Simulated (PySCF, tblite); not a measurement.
**C5H5BrOSi: geometry, infrared bands and NMR shifts**

Wanted: the infrared bands and NMR shifts of C5H5BrOSi (`C#C[C@@H]1C(=O)C[Si@@H]1Br`), by calculation.

The runs use tblite 0.8.0 and PySCF 2.14.0, with density-fitted response routines of our own; the level of theory stands in each step. All values are computed, except where a source is named. Atoms are numbered from 0 throughout.

## Step 1: The starting structure

13 atoms, charge 0, multiplicity 1; geometry from: force field or distance geometry start.

Bonds of the start (Å): C0–C1 1.21, C1–C2 1.43, C2–C3 1.50, C3–O4 1.24, C3–C5 1.50, C5–Si6 1.87, Si6–Br7 2.23, Si6–C2 1.85, C0–H8 1.07, C2–H9 1.12, C5–H10 1.11, C5–H11 1.10, Si6–H12 1.50.

## Step 2: Geometry optimisation with GFN2-xTB

Job settings and geometry (Å):

```
{"job": {"kind": "relax", "xc": "GFN2-xTB", "basis": "xTB"}, "charge": 0, "multiplicity": 1}
C      2.734300    -0.677300     0.367400
C      1.533100    -0.574300     0.469500
C      0.113100    -0.483400     0.633700
C     -0.624100    -0.947100    -0.585400
O     -0.591900    -2.035400    -1.175300
C     -1.447100     0.266500    -0.885300
Si    -0.641300     1.197100     0.518000
Br     0.654900     2.896000    -0.113900
H      3.799600    -0.748500     0.266800
H     -0.220900    -1.053700     1.534100
H     -1.167000     0.628300    -1.900800
H     -2.520100     0.041000    -0.752900
H     -1.627100     1.491300     1.606400
```

Launch:

```console
$ OMP_NUM_THREADS=1 python probes_run.py task.json out
```

This one command runs all jobs of the session in turn.

Standard output:

```text
step      E/eV     max force
  0    -627.38891    3.402
  1    -627.47170    5.093
  2    -627.61488    2.140
  3    -627.60915    2.694
  4    -627.66570    0.469
  5    -627.68758    0.399
  6    -627.72782    0.691
  7    -627.73833    0.368
  8    -627.74365    0.183
  9    -627.74668    0.232
 10    -627.74973    0.234
 11    -627.75196    0.151
 12    -627.75439    0.120
 13    -627.75717    0.259
 14    -627.75968    0.263
 15    -627.76093    0.130
 16    -627.76135    0.049
 17    -627.76155    0.051
 18    -627.76171    0.045
 19    -627.76182    0.037
 20    -627.76191    0.040
 21    -627.76199    0.039
 22    -627.76207    0.031
 23    -627.76215    0.030
 24    -627.76223    0.031
 25    -627.76232    0.044
 26    -627.76244    0.046
 27    -627.76257    0.039
 28    -627.76273    0.034
 29    -627.76291    0.041
 30    -627.76313    0.055
 31    -627.76335    0.049
 32    -627.76351    0.033
 33    -627.76360    0.027
 34    -627.76366    0.028
 35    -627.76373    0.034
 36    -627.76380    0.029
 37    -627.76386    0.017
 38    -627.76390    0.016
 39    -627.76392    0.018
 40    -627.76396    0.018
 41    -627.76399    0.017
 42    -627.76402    0.019
 43    -627.76406    0.019
 44    -627.76411    0.030
 45    -627.76418    0.037
 46    -627.76426    0.031
 47    -627.76432    0.016
 48    -627.76435    0.013
 49    -627.76437    0.013
 50    -627.76440    0.019
 51    -627.76444    0.021
 52    -627.76448    0.017
 53    -627.76450    0.014
 54    -627.76452    0.013
 55    -627.76454    0.014
 56    -627.76457    0.021
 57    -627.76460    0.017
 58    -627.76462    0.014
 59    -627.76465    0.017
 60    -627.76469    0.022
 61    -627.76476    0.037
 62    -627.76486    0.045
 63    -627.76497    0.036
 64    -627.76507    0.032
 65    -627.76519    0.034
 66    -627.76539    0.053
 67    -627.76573    0.070
 68    -627.76619    0.068
 69    -627.76665    0.044
 70    -627.76702    0.094
 71    -627.76678    0.143
 72    -627.76757    0.080
 73    -627.76790    0.115
 74    -627.76897    0.194
 75    -627.76982    0.090
 76    -627.77113    0.279
 77    -627.77277    0.086
 78    -627.77337    0.099
 79    -627.77365    0.098
 80    -627.77414    0.071
 81    -627.77487    0.051
 82    -627.77599    0.078
 83    -627.77645    0.102
 84    -627.77663    0.048
 85    -627.77675    0.068
 86    -627.77689    0.039
 87    -627.77710    0.044
 88    -627.77726    0.071
 89    -627.77736    0.026
 90    -627.77741    0.018
 91    -627.77745    0.018
 92    -627.77753    0.020
 93    -627.77764    0.030
 94    -627.77775    0.028
 95    -627.77783    0.029
 96    -627.77789    0.017
 97    -627.77795    0.018
 98    -627.77800    0.014
 99    -627.77804    0.015
100    -627.77806    0.019
101    -627.77809    0.023
102    -627.77813    0.031
103    -627.77819    0.034
104    -627.77825    0.031
105    -627.77829    0.017
106    -627.77830    0.010
```

Hardware: 1 thread of Arm Neoverse N1, shared host.

Relaxation path: (not every step is listed) (the energy doesn't fall at every step)

```
step  energy from step 0 (eV)  largest force (eV/Å)
   0                   0.0000                3.4022
   1                  -0.0828                5.0929
   2                  -0.2260                2.1398
   3                  -0.2202                2.6942
   4                  -0.2768                0.4688
   5                  -0.2987                0.3994
   6                  -0.3389                0.6910
   7                  -0.3494                0.3683
   8                  -0.3547                0.1831
  17                  -0.3726                0.0510
  26                  -0.3735                0.0458
  35                  -0.3748                0.0340
  44                  -0.3752                0.0305
  53                  -0.3756                0.0136
  62                  -0.3759                0.0450
  71                  -0.3779                0.1430
  80                  -0.3852                0.0709
  89                  -0.3885                0.0260
  98                  -0.3891                0.0142
 101                  -0.3892                0.0230
 102                  -0.3892                0.0312
 103                  -0.3893                0.0336
 104                  -0.3893                0.0309
 105                  -0.3894                0.0172
 106                  -0.3894                0.0097
```

Distances of close pairs at the start and the end, largest changes first:

```
   bond  before (Å)  after (Å)  change (Å)
 C2–Si6       1.846      1.924      +0.078
Si6–H12       1.498      1.451      -0.047
  C3–O4       1.238      1.194      -0.044
 C5–Si6       1.867      1.905      +0.038
  C2–C3       1.498      1.533      +0.035
  C2–H9       1.117      1.091      -0.026
  C0–H8       1.072      1.048      -0.024
 C5–H10       1.114      1.091      -0.022
```

The final coordinates are the input of the step that follows.

## Step 3: Harmonic vibrations with GFN2-xTB

Job settings and geometry (Å):

```
{"job": {"kind": "ir", "xc": "GFN2-xTB", "basis": "xTB"}, "charge": 0, "multiplicity": 1}
C      2.632427    -0.518313     0.082192
C      1.487368    -0.573816     0.428974
C      0.092136    -0.568693     0.782589
C     -0.765125    -1.050944    -0.393294
O     -1.065456    -2.171202    -0.678314
C     -1.238016     0.254151    -1.002412
Si    -0.734539     1.158717     0.596385
Br     0.641489     2.870966     0.332580
H      3.644740    -0.499075    -0.189218
H     -0.059163    -1.161955     1.685567
H     -0.610282     0.512210    -1.857066
H     -2.266016     0.221980    -1.355995
H     -1.763951     1.526460     1.550287
```

Standard output:

```text
mode    cm-1     km/mol
  1      40.7     10.45
  2      62.3      2.59
  3     104.1      7.66
  4     134.8      8.69
  5     166.8      5.30
  6     308.6      4.87
  7     360.1      1.65
  8     381.1     20.09
  9     449.0      2.92
 10     482.7     11.08
 11     531.9     56.18
 12     552.5      9.31
 13     619.7     24.63
 14     628.3    223.52
 15     649.0     62.65
 16     697.2     53.89
 17     725.3    100.59
 18     780.1     68.31
 19     858.6     34.75
 20     991.1     12.34
 21    1023.5     61.67
 22    1066.5     85.69
 23    1087.2     60.05
 24    1153.1     17.41
 25    1176.1     46.18
 26    1407.4     26.23
 27    1830.3    449.69
 28    2277.2     20.52
 29    2369.4    268.65
 30    2961.7      9.84
 31    2969.7     12.20
 32    3013.9      5.03
 33    3405.0     14.37
```

Hardware: 1 thread of Arm Neoverse N1, shared host.

The strongest bands and the atoms that carry them (share of the mass-weighted mode):

```
cm⁻¹  km/mol                                atoms
 628   223.5          H12 46 %, H8 27 %, Si6 10 %
 649    62.6                    H8 70 %, H12 11 %
 725   100.6           C5 24 %, H10 21 %, C3 11 %
 780    68.3  C5 21 %, Si6 16 %, C2 14 %, H9 14 %
1024    61.7   C2 25 %, C3 25 %, C5 18 %, H9 13 %
1066    85.7            H9 33 %, C3 25 %, C2 22 %
1830   449.7                     C3 62 %, O4 37 %
2369   268.6                             H12 97 %
```

## Step 4: Nuclear shieldings: PBE0/pcSseg-1

Same as in step 3 but for these lines:

```diff
@@ -1,2 +1,2 @@
-{"job": {"kind": "ir", "xc": "GFN2-xTB", "basis": "xTB"}, "charge": 0, "multiplicity": 1}
+{"job": {"kind": "nmr", "xc": "PBE0", "basis": "pcSseg-1"}, "charge": 0, "multiplicity": 1}
 C      2.632427    -0.518313     0.082192
```

Level: GIAO PBE0/pcSseg-1 NMR shielding, non-relativistic, gas phase.

Standard output:

```text
coarse grid: 57184 points
cycle   1  E = -3131.1625573170  dE =  1.527e-01  |g| = 1.076e+00  |ddm| = 3.753e+00
cycle   2  E = -3130.7014089310  dE =  4.611e-01  |g| = 1.771e+00  |ddm| = 2.405e+00
cycle   3  E = -3131.2867178613  dE = -5.853e-01  |g| = 4.305e-01  |ddm| = 1.987e+00
cycle   4  E = -3131.3191816294  dE = -3.246e-02  |g| = 1.199e-01  |ddm| = 3.874e-01
cycle   5  E = -3131.3216119906  dE = -2.430e-03  |g| = 6.695e-02  |ddm| = 1.461e-01
cycle   6  E = -3131.3226170614  dE = -1.005e-03  |g| = 1.846e-02  |ddm| = 5.676e-02
cycle   7  E = -3131.3227042103  dE = -8.715e-05  |g| = 3.559e-03  |ddm| = 1.746e-02
cycle   8  E = -3131.3227067826  dE = -2.572e-06  |g| = 1.079e-03  |ddm| = 3.877e-03
final grid: 119112 points
cycle   9  E = -3131.3227587134  dE =  2.777e-07  |g| = 1.707e-03  |ddm| = 3.480e-03
cycle  10  E = -3131.3227573395  dE =  1.374e-06  |g| = 3.216e-03  |ddm| = 4.066e-03
cycle  11  E = -3131.3227592770  dE = -1.937e-06  |g| = 4.234e-04  |ddm| = 2.583e-03
cycle  12  E = -3131.3227593191  dE = -4.203e-08  |g| = 5.937e-05  |ddm| = 3.740e-04
cycle  13  E = -3131.3227593199  dE = -8.677e-10  |g| = 1.330e-05  |ddm| = 5.281e-05
converged SCF energy = -3131.3227593199

GIAO shielding tensors (ppm)
atom      isotropic    diamagn.    paramagn.     s11        s22        s33       span
  0 C      102.406     258.041    -155.634     33.324     40.802    233.093    199.770
  1 C      107.201     258.945    -151.744      7.750     21.921    291.933    284.183
  2 C      137.797     257.616    -119.819    105.607    140.614    167.171     61.564
  3 C      -13.111     250.628    -263.739   -107.455    -27.864     95.986    203.441
  4 O     -329.391     396.862    -726.252   -868.488   -421.567    301.883   1170.370
  5 C      138.110     258.855    -120.745     98.459    143.985    171.887     73.427
  6 Si     360.044     876.734    -516.691    283.491    327.336    469.304    185.812
  7 Br    2679.672    3124.051    -444.379   2556.453   2607.953   2874.609    318.157
  8 H       29.599      34.155      -4.556     24.230     25.389     39.178     14.948
  9 H       28.297      28.861      -0.564     24.923     27.000     32.968      8.044
 10 H       28.190      30.050      -1.860     25.187     27.169     32.213      7.026
 11 H       28.968      29.190      -0.222     24.670     27.625     34.609      9.939
 12 H       26.105      26.774      -0.669     21.217     23.896     33.203     11.986
```

Wall time 74 s (1 thread of Arm Neoverse N1, shared host); peak memory 0.79 GiB.

The references, computed at this level on geometries of the same kind, shield at (ppm): 1H TMS 31.72, 13C TMS 186.9, 29Si TMS 349.2, 17O H2O 336.1, 79Br HBr 2622. Their shielding less the atom's gives the shift. The references are single molecules in the gas phase, so shifts against H2O, NH3, PH3, H3PO4 or CFCl3 are not on the usual liquid scales and can be off by tens of ppm.

```csv
atoms,environment,σ (ppm),δ (ppm),δ scaled to CDCl3
C3,ketone carbonyl carbon,-13.1,200.0,193.3
C0,terminal alkyne carbon,102.4,84.5,80.6
C1,alkyne carbon,107.2,79.7,75.9
C2,"sp3 CH bonded to Si, α to a carbonyl",137.8,49.1,46.0
C5,"sp3 CH2 bonded to Si, α to a carbonyl",138.1,48.8,45.7
H12,"hydrogen on a silicon bonded to 2 C, Br, in a 4-membered ring",26.11,5.61,–
H10,"hydrogen on an sp3 CH2 bonded to Si, α to a carbonyl",28.19,3.53,3.43
H9,"hydrogen on an sp3 CH bonded to Si, α to a carbonyl",28.30,3.42,3.33
H11,"hydrogen on an sp3 CH2 bonded to Si, α to a carbonyl",28.97,2.75,2.70
H8,hydrogen on a terminal alkyne carbon,29.60,2.12,2.10
O4,ketone oxygen,-329.4,665.5,–
Si6,"silicon bonded to 2 C, Br, H, in a 4-membered ring",360.0,-10.9,–
Br7,bromine bonded to Si,2680,-58,–
```

The scaled column applies a straight-line fit of computed shieldings to shifts measured in CDCl3, with any fitted terms for Cl, Br or S neighbours (root-mean-square error 0.16 ppm for H, 1.9 ppm for C).

Charges from the same density, by scheme (e):

| atoms | Mulliken | IAO | Hirshfeld | ESP fit |
| --- | --- | --- | --- | --- |
| C0 | -0.36 | -0.24 | -0.12 | -0.39 |
| C1 | 0.30 | -0.03 | -0.05 | -0.11 |
| C2 | -0.56 | -0.46 | -0.11 | 0.05 |
| C3 | 0.28 | 0.41 | 0.17 | 0.57 |
| O4 | -0.31 | -0.37 | -0.22 | -0.48 |
| C5 | -0.51 | -0.61 | -0.17 | -0.32 |
| Si6 | 0.91 | 0.85 | 0.37 | 0.09 |
| Br7 | -0.33 | -0.22 | -0.08 | -0.08 |

Mayer bond orders: C0–C1 2.50, C1–C2 1.06, C2–C3 0.90, C3–O4 2.08, C3–C5 0.95, C5–Si6 0.92, Si6–Br7 1.00, Si6–C2 0.81.

Ring of atoms C2, C3, C5, Si6: NICS(0) 6.1, NICS(1) -1.5, NICS(1)zz 2.4 ppm (means of both faces).

The two faces differ (NICS(1)zz -2.5 and 7.2 ppm).

Orbitals, density, ELF and potential are computed afterwards from the orbital file.

Frontier orbitals at PBE0/pcSseg-1, with the share of their density that lies nearest to each atom:

```
orbital  energy (eV)                                   lies on
   HOMO        -7.27  O4 34 %; C0 18 %; C1, C2 about 11 % each
   LUMO        -1.41                C3 31 %; O4 21 %; Si6 10 %
```

ELF in a plane through or near 4 of the atoms.

Values, 10 rows by 14 columns:
```
0.00 0.00 0.00 0.00 0.00 0.00 0.00 0.00 0.00 0.00 0.00 0.00 0.00 0.00
0.00 0.00 0.00 0.00 0.00 0.07 0.50 0.60 0.38 0.00 0.00 0.00 0.00 0.00
0.00 0.00 0.00 0.00 0.00 0.49 0.86 0.79 0.52 0.02 0.00 0.00 0.00 0.00
0.00 0.00 0.00 0.03 0.03 0.03 0.47 0.77 0.26 0.49 0.09 0.00 0.00 0.00
0.00 0.00 0.06 0.42 0.74 0.66 0.24 0.27 0.46 0.40 0.02 0.00 0.00 0.00
0.00 0.00 0.17 0.62 0.80 0.76 0.76 0.56 0.30 0.26 0.08 0.00 0.00 0.00
0.00 0.00 0.02 0.31 0.58 0.49 0.14 0.32 0.51 0.03 0.02 0.00 0.00 0.00
0.00 0.00 0.00 0.00 0.01 0.00 0.38 0.85 0.81 0.30 0.00 0.00 0.00 0.00
0.00 0.00 0.00 0.00 0.00 0.00 0.04 0.29 0.28 0.01 0.00 0.00 0.00 0.00
0.00 0.00 0.00 0.00 0.00 0.00 0.00 0.00 0.00 0.00 0.00 0.00 0.00 0.00
```
The map spans 12.4 Å across and 11.0 Å up, centred on the molecule. Atoms in the plane (x, y in Å): C1 (-1.6, -0.2), C3 (0.6, -1.2), O4 (0.7, -2.4), Si6 (0.9, 1.2).

On the surface of density 0.002 e/bohr³ the electrostatic potential runs from -1.46 V near O4 to 1.63 V near H12.

## Step 5: Summary of results

```
                                 quantity                              value
strongest single infrared mode (GFN2-xTB)              1830 cm⁻¹, 450 km/mol
             zero-point energy (GFN2-xTB)                      50.4 kcal/mol
   13C shifts against TMS (PBE0/pcSseg-1)  200.0, 84.5, 79.7, 49.1, 48.8 ppm
    1H shifts against TMS (PBE0/pcSseg-1)   5.61, 3.53, 3.42, 2.75, 2.12 ppm
   17O shifts against H2O (PBE0/pcSseg-1)                          665.5 ppm
  29Si shifts against TMS (PBE0/pcSseg-1)                          -10.9 ppm
  79Br shifts against HBr (PBE0/pcSseg-1)                            -58 ppm
    surface potential, least and greatest                 -1.46 V and 1.63 V
```

In words: The optimisation took 106 steps and gained 0.389 eV; among the close pairs (by a distance rule), C2–Si6 changed most, from 1.846 to 1.924 Å. All 33 modes are real, so the xTB geometry is a minimum. The strongest single mode, at 1830 cm⁻¹, moves mainly C3 and O4. Unscaled tight-binding wavenumbers are off by several per cent, some by more. Its intensities can rank the bands wrongly. The most deshielded carbon is C3 (ketone carbonyl carbon), at 200.0 ppm: the double bond to the heteroatom, with no lone-pair donor beside it, deshields it most. At PBE0/pcSseg-1: Shielding is most anisotropic at O4 (span 1170 ppm, paramagnetic term -726 ppm). At PBE0/pcSseg-1, counted by nearest atom on the grid, the HOMO lies on O4 34 %; C0 18 %, the LUMO on C3 31 %; O4 21 %. Spin-orbit coupling is left out, which matters for shieldings and couplings at and beside the heavy atoms.
